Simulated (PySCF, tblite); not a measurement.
# C₂H₁₁GeNSi: geometry, infrared bands and NMR shifts

What infrared bands and NMR shifts should C₂H₁₁GeNSi (`CC[N]([SiH3])[GeH3]`) show?

Computed with tblite 0.8.0 and PySCF 2.14.0, with density-fitted response routines of our own, on a single molecule in the gas phase. Atoms count from 0, in the outputs and in this text.

## Step 1: The starting structure

16 atoms, charge 0, multiplicity 1; geometry from: force field or distance geometry start.

Bonds of the start (Å): C0–C1 1.51, C1–N2 1.41, N2–Si3 1.77, N2–Ge4 1.84, C0–H5 1.12, C0–H6 1.10, C0–H7 1.11, C1–H8 1.12, C1–H9 1.13, Si3–H10 1.48, Si3–H11 1.49, Si3–H12 1.47, Ge4–H13 1.57, Ge4–H14 1.53, Ge4–H15 1.55.

## Step 2: Geometry optimisation with GFN2-xTB

What the job is given:

```
{"job": {"kind": "relax", "xc": "GFN2-xTB", "basis": "xTB"}, "charge": 0, "multiplicity": 1}
C      1.956900     0.536300    -0.505900
C      0.987200    -0.547300    -0.098500
N     -0.369400    -0.231500    -0.332500
Si    -1.517900    -1.490600     0.138900
Ge    -0.960600     1.390500     0.309800
H      2.006700     1.348000     0.264100
H      2.986100     0.184300    -0.674800
H      1.609800     1.053500    -1.423500
H      1.147900    -0.899200     0.956400
H      1.203700    -1.464400    -0.717700
H     -2.863000    -0.879200     0.144200
H     -1.447600    -2.611200    -0.836300
H     -1.269400    -2.065400     1.471400
H     -2.016600     1.911800    -0.729300
H     -1.596500     1.286400     1.701100
H      0.134900     2.487100     0.321300
```

Launch:

```
$ OMP_NUM_THREADS=1 python probes_run.py task.json out
```

One launch serves the whole session: the jobs run in the order shown.

The log of the run:

```text
step      E/eV     max force
  0    -448.24977    2.308
  1    -448.39289    0.874
  2    -448.43661    0.512
  3    -448.46494    0.433
  4    -448.47971    0.365
  5    -448.49514    0.275
  6    -448.50392    0.275
  7    -448.51464    0.295
  8    -448.52556    0.362
  9    -448.53602    0.359
 10    -448.54342    0.233
 11    -448.54995    0.195
 12    -448.55777    0.276
 13    -448.56671    0.352
 14    -448.57477    0.304
 15    -448.58067    0.177
 16    -448.58480    0.157
 17    -448.58804    0.142
 18    -448.59072    0.130
 19    -448.59254    0.103
 20    -448.59387    0.099
 21    -448.59510    0.087
 22    -448.59620    0.073
 23    -448.59709    0.072
 24    -448.59775    0.066
 25    -448.59827    0.061
 26    -448.59873    0.056
 27    -448.59917    0.065
 28    -448.59957    0.053
 29    -448.59991    0.044
 30    -448.60019    0.045
 31    -448.60046    0.049
 32    -448.60078    0.050
 33    -448.60119    0.059
 34    -448.60166    0.061
 35    -448.60218    0.062
 36    -448.60272    0.069
 37    -448.60331    0.062
 38    -448.60385    0.058
 39    -448.60427    0.051
 40    -448.60467    0.059
 41    -448.60519    0.068
 42    -448.60592    0.076
 43    -448.60671    0.070
 44    -448.60731    0.047
 45    -448.60774    0.054
 46    -448.60824    0.060
 47    -448.60904    0.084
 48    -448.61011    0.090
 49    -448.61116    0.079
 50    -448.61202    0.079
 51    -448.61296    0.103
 52    -448.61425    0.125
 53    -448.61596    0.113
 54    -448.61790    0.122
 55    -448.61864    0.153
 56    -448.62165    0.115
 57    -448.62377    0.123
 58    -448.62686    0.092
 59    -448.62831    0.115
 60    -448.63005    0.138
 61    -448.63255    0.150
 62    -448.63545    0.140
 63    -448.63816    0.095
 64    -448.64020    0.099
 65    -448.64174    0.128
 66    -448.64275    0.202
 67    -448.64529    0.109
 68    -448.64759    0.074
 69    -448.64965    0.110
 70    -448.65084    0.133
 71    -448.65273    0.146
 72    -448.65548    0.131
 73    -448.65739    0.118
 74    -448.65908    0.106
 75    -448.66062    0.101
 76    -448.66274    0.085
 77    -448.66429    0.087
 78    -448.66685    0.095
 79    -448.66925    0.129
 80    -448.67194    0.116
 81    -448.67386    0.094
 82    -448.67327    0.147
 83    -448.67582    0.111
 84    -448.67666    0.090
 85    -448.67839    0.050
 86    -448.67975    0.057
 87    -448.68033    0.060
 88    -448.68092    0.055
 89    -448.68155    0.056
 90    -448.68243    0.057
 91    -448.68339    0.058
 92    -448.68396    0.053
 93    -448.68450    0.050
 94    -448.68482    0.046
 95    -448.68542    0.045
 96    -448.68589    0.068
 97    -448.68676    0.077
 98    -448.68730    0.057
 99    -448.68766    0.040
100    -448.68792    0.037
101    -448.68825    0.047
102    -448.68860    0.057
103    -448.68889    0.052
104    -448.68910    0.043
105    -448.68928    0.036
106    -448.68945    0.038
107    -448.68963    0.035
108    -448.68981    0.036
109    -448.68999    0.025
110    -448.69013    0.025
111    -448.69023    0.032
112    -448.69033    0.027
113    -448.69055    0.029
114    -448.69085    0.047
115    -448.69143    0.078
116    -448.69223    0.082
117    -448.69302    0.068
118    -448.69363    0.051
119    -448.69417    0.058
120    -448.69498    0.097
121    -448.69516    0.142
122    -448.69761    0.144
123    -448.69968    0.103
124    -448.69839    0.360
125    -448.70453    0.129
126    -448.70659    0.081
127    -448.70049    0.382
128    -448.70949    0.064
129    -448.71090    0.068
130    -448.71082    0.246
131    -448.71440    0.066
132    -448.71540    0.059
133    -448.71773    0.093
134    -448.71910    0.052
135    -448.72049    0.079
136    -448.72172    0.067
137    -448.72233    0.063
138    -448.72281    0.046
139    -448.72315    0.040
140    -448.72337    0.034
141    -448.72359    0.029
142    -448.72378    0.028
143    -448.72400    0.030
144    -448.72422    0.039
145    -448.72440    0.026
146    -448.72453    0.023
147    -448.72462    0.018
148    -448.72468    0.016
149    -448.72474    0.018
150    -448.72481    0.016
151    -448.72490    0.022
152    -448.72502    0.022
153    -448.72516    0.025
154    -448.72533    0.032
155    -448.72554    0.033
156    -448.72584    0.042
157    -448.72622    0.047
158    -448.72668    0.053
159    -448.72726    0.048
160    -448.72792    0.050
161    -448.72874    0.053
162    -448.72945    0.059
163    -448.73011    0.070
164    -448.73061    0.072
165    -448.73146    0.061
166    -448.73275    0.070
167    -448.73416    0.082
168    -448.73542    0.124
169    -448.73488    0.152
170    -448.73726    0.158
171    -448.73870    0.078
172    -448.73985    0.063
173    -448.74137    0.108
174    -448.74211    0.102
175    -448.74320    0.062
176    -448.74393    0.073
177    -448.74476    0.065
178    -448.74567    0.066
179    -448.74615    0.044
180    -448.74658    0.046
181    -448.74700    0.048
182    -448.74738    0.042
183    -448.74766    0.029
184    -448.74786    0.035
185    -448.74814    0.035
186    -448.74848    0.047
187    -448.74900    0.060
188    -448.74964    0.053
189    -448.75038    0.064
190    -448.75050    0.085
191    -448.75167    0.061
192    -448.75242    0.057
193    -448.75463    0.105
194    -448.75592    0.120
195    -448.75743    0.112
196    -448.75934    0.093
197    -448.76048    0.108
198    -448.76171    0.068
199    -448.76322    0.078
200    -448.76390    0.032
201    -448.76427    0.029
202    -448.76482    0.047
203    -448.76519    0.079
204    -448.76566    0.069
205    -448.76605    0.056
206    -448.76621    0.037
207    -448.76636    0.033
208    -448.76649    0.029
209    -448.76663    0.033
210    -448.76680    0.034
211    -448.76701    0.043
212    -448.76731    0.045
213    -448.76765    0.045
214    -448.76809    0.050
215    -448.76857    0.037
216    -448.76906    0.047
217    -448.76951    0.058
218    -448.76999    0.071
219    -448.77049    0.058
220    -448.77104    0.053
221    -448.77137    0.040
222    -448.77156    0.029
223    -448.77166    0.018
224    -448.77173    0.017
225    -448.77177    0.015
226    -448.77180    0.012
227    -448.77182    0.011
228    -448.77183    0.007
```

Along the way: (not every step is listed)

| step | energy from step 0 (eV) | largest force (eV/Å) |
| --- | --- | --- |
| 0 | 0.0000 | 2.3080 |
| 1 | -0.1431 | 0.8740 |
| 2 | -0.1868 | 0.5119 |
| 3 | -0.2152 | 0.4325 |
| 4 | -0.2299 | 0.3654 |
| 5 | -0.2454 | 0.2754 |
| 6 | -0.2541 | 0.2746 |
| 7 | -0.2649 | 0.2949 |
| 8 | -0.2758 | 0.3624 |
| 29 | -0.3501 | 0.0441 |
| 50 | -0.3622 | 0.0791 |
| 71 | -0.4030 | 0.1460 |
| 92 | -0.4342 | 0.0533 |
| 113 | -0.4408 | 0.0295 |
| 134 | -0.4693 | 0.0516 |
| 155 | -0.4758 | 0.0328 |
| 176 | -0.4942 | 0.0727 |
| 197 | -0.5107 | 0.1083 |
| 218 | -0.5202 | 0.0705 |
| 223 | -0.5219 | 0.0180 |
| 224 | -0.5220 | 0.0171 |
| 225 | -0.5220 | 0.0152 |
| 226 | -0.5220 | 0.0120 |
| 227 | -0.5220 | 0.0109 |
| 228 | -0.5221 | 0.0072 |

Close pairs (by a distance rule), those that changed most:

| bond | before (Å) | after (Å) | change (Å) |
| --- | --- | --- | --- |
| Ge4–H13 | 1.571 | 1.493 | -0.078 |
| Ge4–H15 | 1.550 | 1.508 | -0.042 |
| C1–N2 | 1.412 | 1.450 | +0.038 |
| N2–Si3 | 1.768 | 1.732 | -0.037 |
| C1–H9 | 1.128 | 1.094 | -0.034 |
| Ge4–H14 | 1.533 | 1.500 | -0.033 |
| C0–H5 | 1.120 | 1.090 | -0.030 |
| C1–H8 | 1.124 | 1.097 | -0.026 |

The next job starts from the end point, and lists it.

## Step 3: Harmonic vibrations with GFN2-xTB

What the job is given:

```
{"job": {"kind": "ir", "xc": "GFN2-xTB", "basis": "xTB"}, "charge": 0, "multiplicity": 1}
C      1.810557     0.038334    -0.584991
C      0.970116    -0.403425     0.607391
N     -0.450497    -0.176073     0.425135
Si    -1.356872    -1.301842    -0.528685
Ge    -1.041575     1.542305     0.623883
H      1.658860     1.102174    -0.768779
H      2.866076    -0.137990    -0.391339
H      1.515469    -0.512631    -1.474755
H      1.297941     0.149396     1.496854
H      1.134250    -1.469011     0.792845
H     -2.758640    -1.078924    -0.178087
H     -1.186263    -1.128843    -1.981157
H     -0.873122    -2.626159    -0.134333
H     -2.491178     1.483667     0.976180
H     -0.218212     2.142597     1.724778
H     -0.884509     2.385367    -0.616351
```

The log of the run:

```text
mode    cm-1     km/mol
  1      68.1      0.04
  2      97.3      0.41
  3     119.0      0.08
  4     155.2      2.89
  5     191.7      0.81
  6     209.1      0.19
  7     307.5      4.38
  8     412.6      2.94
  9     476.6     10.19
 10     527.8     54.31
 11     554.5     36.11
 12     586.4    159.08
 13     622.7    106.70
 14     745.1    155.03
 15     760.1    478.02
 16     800.5    215.84
 17     807.9    256.47
 18     809.1     65.71
 19     825.6    175.82
 20     851.6    217.34
 21     882.2     90.35
 22     975.5     28.40
 23    1080.5      6.84
 24    1140.4     77.03
 25    1170.9    113.55
 26    1276.8     10.81
 27    1338.4     14.84
 28    1396.4      9.37
 29    1484.2      0.81
 30    1486.0      2.34
 31    1494.4      0.76
 32    1912.3    227.70
 33    1993.9    399.87
 34    2065.7    395.49
 35    2158.1    386.70
 36    2239.6    230.14
 37    2255.4    377.67
 38    2890.9     56.20
 39    2937.9     50.59
 40    2997.3     49.19
 41    3030.3     35.33
 42    3035.5     34.89
```

Which atoms move in the most intense modes:

| cm⁻¹ | km/mol | atoms |
| --- | --- | --- |
| 760 | 478.0 | H14 35 %, H13 34 %, H15 14 % |
| 808 | 256.5 | H14 42 %, H13 28 %, H15 14 % |
| 1912 | 227.7 | H15 79 %, H14 14 % |
| 1994 | 399.9 | H14 67 %, H15 19 %, H13 13 % |
| 2066 | 395.5 | H13 79 %, H14 18 % |
| 2158 | 386.7 | H11 96 % |
| 2240 | 230.1 | H12 87 %, H10 10 % |
| 2255 | 377.7 | H10 86 % |

## Step 4: Nuclear shieldings: PBE0/pcSseg-1

Settings changed since step 3:

```diff
@@ -1,2 +1,2 @@
-{"job": {"kind": "ir", "xc": "GFN2-xTB", "basis": "xTB"}, "charge": 0, "multiplicity": 1}
+{"job": {"kind": "nmr", "xc": "PBE0", "basis": "pcSseg-1"}, "charge": 0, "multiplicity": 1}
 C      1.810557     0.038334    -0.584991
```

Level: GIAO PBE0/pcSseg-1 NMR shielding, non-relativistic, gas phase.

The log of the run:

```text
coarse grid: 56504 points
cycle   1  E = -2503.2027263221  dE = -4.187e-01  |g| = 9.284e-01  |ddm| = 3.538e+00
cycle   2  E = -2503.1347621116  dE =  6.796e-02  |g| = 1.044e+00  |ddm| = 1.165e+00
cycle   3  E = -2503.2707850478  dE = -1.360e-01  |g| = 1.999e-01  |ddm| = 8.583e-01
cycle   4  E = -2503.2788172064  dE = -8.032e-03  |g| = 6.270e-02  |ddm| = 2.080e-01
cycle   5  E = -2503.2794561814  dE = -6.390e-04  |g| = 6.930e-03  |ddm| = 5.492e-02
cycle   6  E = -2503.2794651245  dE = -8.943e-06  |g| = 1.991e-03  |ddm| = 7.972e-03
final grid: 117464 points
cycle   7  E = -2503.2794895791  dE =  2.078e-07  |g| = 2.256e-03  |ddm| = 4.020e-03
cycle   8  E = -2503.2794889428  dE =  6.363e-07  |g| = 2.766e-03  |ddm| = 4.222e-03
cycle   9  E = -2503.2794908081  dE = -1.865e-06  |g| = 3.303e-04  |ddm| = 2.434e-03
cycle  10  E = -2503.2794908296  dE = -2.151e-08  |g| = 4.978e-05  |ddm| = 2.996e-04
cycle  11  E = -2503.2794908301  dE = -5.120e-10  |g| = 3.410e-06  |ddm| = 4.248e-05
converged SCF energy = -2503.2794908301

GIAO shielding tensors (ppm)
atom      isotropic    diamagn.    paramagn.     s11        s22        s33       span
  0 C      167.210     249.949     -82.739    153.644    164.637    183.347     29.703
  1 C      133.971     243.209    -109.238    114.216    118.766    168.930     54.714
  2 N      251.096     331.192     -80.096    227.809    244.374    281.106     53.298
  3 Si     396.617     881.428    -484.810    341.408    366.099    482.345    140.937
  4 Ge    1451.491    2757.044   -1305.552   1311.257   1366.752   1676.465    365.208
  5 H       30.530      31.442      -0.912     25.783     31.165     34.642      8.859
  6 H       30.716      29.440       1.276     26.717     27.167     38.264     11.547
  7 H       30.441      31.333      -0.892     26.174     29.714     35.436      9.262
  8 H       28.556      31.087      -2.531     23.246     28.122     34.299     11.053
  9 H       28.521      31.151      -2.629     23.413     27.852     34.300     10.887
 10 H       27.037      30.443      -3.405     22.986     25.763     32.364      9.378
 11 H       26.789      30.304      -3.516     22.934     24.699     32.734      9.800
 12 H       27.056      30.450      -3.393     23.765     24.828     32.575      8.810
 13 H       27.270      29.802      -2.532     20.344     22.894     38.571     18.228
 14 H       27.430      29.759      -2.330     21.048     22.971     38.270     17.221
 15 H       26.897      29.753      -2.856     19.972     22.554     38.166     18.194
```

Wall time 1.7 min (1 thread of Intel Xeon at 2.50GHz, shared host); peak memory 0.73 GiB.

Shifts follow as δ = σ(reference) − σ, with reference shieldings (ppm) from runs at the same level and on the same kind of geometry: ¹H TMS 31.72, ¹³C TMS 186.9, ²⁹Si TMS 349.2, ¹⁵N NH3 267.7, ⁷³Ge GeMe4 1331. The references are single molecules in the gas phase, so shifts against H2O, NH3, PH3, H3PO4 or CFCl3 are not on the usual liquid scales and can be off by tens of ppm. Atoms listed in one row are averaged.

| atoms | environment | σ (ppm) | δ (ppm) |
| --- | --- | --- | --- |
| C1 | sp3 CH2 bonded to N | 134.0 | 53.0 |
| C0 | methyl carbon | 167.2 | 19.7 |
| H10, H11, H12 | hydrogen on a silicon bonded to N | 26.96 | 4.76 |
| H13, H14, H15 | hydrogen on a germanium bonded to N | 27.20 | 4.52 |
| H8, H9 | hydrogen on an sp3 CH2 bonded to N | 28.54 | 3.18 |
| H5, H6, H7 | hydrogen on a methyl carbon | 30.56 | 1.15 |
| N2 | nitrogen bonded to C, Ge, Si | 251.1 | 16.6 |
| Si3 | silicon bonded to N, 3 H | 396.6 | -47.5 |
| Ge4 | germanium bonded to N, 3 H | 1451 | -121 |

The run also stored atomic charges by several schemes (e):

| atoms | Mulliken | IAO | Hirshfeld | ESP fit |
| --- | --- | --- | --- | --- |
| C0 | -0.29 | -0.43 | -0.12 | -0.27 |
| C1 | -0.02 | -0.13 | -0.02 | 0.20 |
| N2 | -0.98 | -0.73 | -0.26 | -0.52 |
| Si3 | 0.63 | 0.73 | 0.33 | 0.44 |
| Ge4 | 0.43 | 0.60 | 0.35 | 0.30 |

Mayer bond orders: C0–C1 1.04, C1–N2 0.93, N2–Si3 0.95, N2–Ge4 0.82.

Orbitals, density, ELF and potential are computed afterwards from the orbital file.

Frontier orbitals at PBE0/pcSseg-1, with the share of their density that lies nearest to each atom:

| orbital | energy (eV) | lies on |
| --- | --- | --- |
| HOMO | -6.73 | N2 60 %; H11, H15 about 7 % each |
| LUMO | 0.38 | H10, H11, H12 about 11 % each; Si3 10 %; N2 9 % |

ELF in a plane through or near 5 of the atoms.

Ten even steps from ' ' (0.00) to '@' (1.00):
```
                                                        
                                                        
                                                        
                          ::====--..                    
                        ..++##%%##--........            
                        ..++##**==..--##@@@@%%::        
                          ::==..======@@@@@@@@##        
                          ..::::####--@@@@@@@@%%..      
        ::****++------....::##%%++..==@@@@@@%%--        
      ..@@@@@@@@##++%%**--**######--                    
      ::@@@@@@@@%%--%%**--++######--........            
        **@@@@%%++====::....++==::..::%%@@@@@@**        
          ........::..      ::--##++--##@@@@@@@@..      
                          ::==..--++..##@@@@@@%%        
                          ==##**==::::==##%%##--        
                        ..++%%##**--..                  
                          ::====--..                    
                                                        
                                                        
                                                        
```
The map spans 11.0 Å across and 10.4 Å up, centred on the molecule. Atoms in the plane (x, y in Å): Si3 (1.1, 1.6), Ge4 (1.3, -1.5), H6 (-2.9, -0.1), H10 (2.6, 1.4), H13 (2.7, -1.4).

On the surface of density 0.002 e/bohr³ the electrostatic potential runs from -0.66 V near N2 to 1.15 V near H15.

## Step 5: Outcome

| quantity | value |
| --- | --- |
| strongest single infrared mode (GFN2-xTB) | 760 cm⁻¹, 478 km/mol |
| zero-point energy (GFN2-xTB) | 73.2 kcal/mol |
| ¹³C shifts against TMS (PBE0/pcSseg-1) | 53.0, 19.7 ppm |
| ¹H shifts against TMS (PBE0/pcSseg-1, means over atoms taken as alike) | 4.76, 4.52, 3.18, 1.15 ppm |
| ¹⁵N shifts against NH3 (PBE0/pcSseg-1) | 16.6 ppm |
| ²⁹Si shifts against TMS (PBE0/pcSseg-1) | -47.5 ppm |
| ⁷³Ge shifts against GeMe4 (PBE0/pcSseg-1) | -121 ppm |
| surface potential, least and greatest | -0.66 V and 1.15 V |

Relaxing lowered the energy by 0.522 eV in 228 steps; the close pair that moved most is Ge4–H13, from 1.571 to 1.493 Å. No mode is imaginary among the 42: a minimum at this level. The strongest single mode, at 760 cm⁻¹, is carried by H14, H13, H15. GFN2-xTB is a fitted tight-binding method: band positions and strengths are rough. Its intensities can rank the bands wrongly. C1 (sp3 CH2 bonded to N) lies farthest downfield among carbon, at 53.0 ppm; deshielded by the electronegative neighbour. At PBE0/pcSseg-1: Shielding is most anisotropic at Ge4 (span 365 ppm, paramagnetic term -1306 ppm). Spin-orbit coupling is left out, which matters for shieldings and couplings at and beside the heavy atoms.
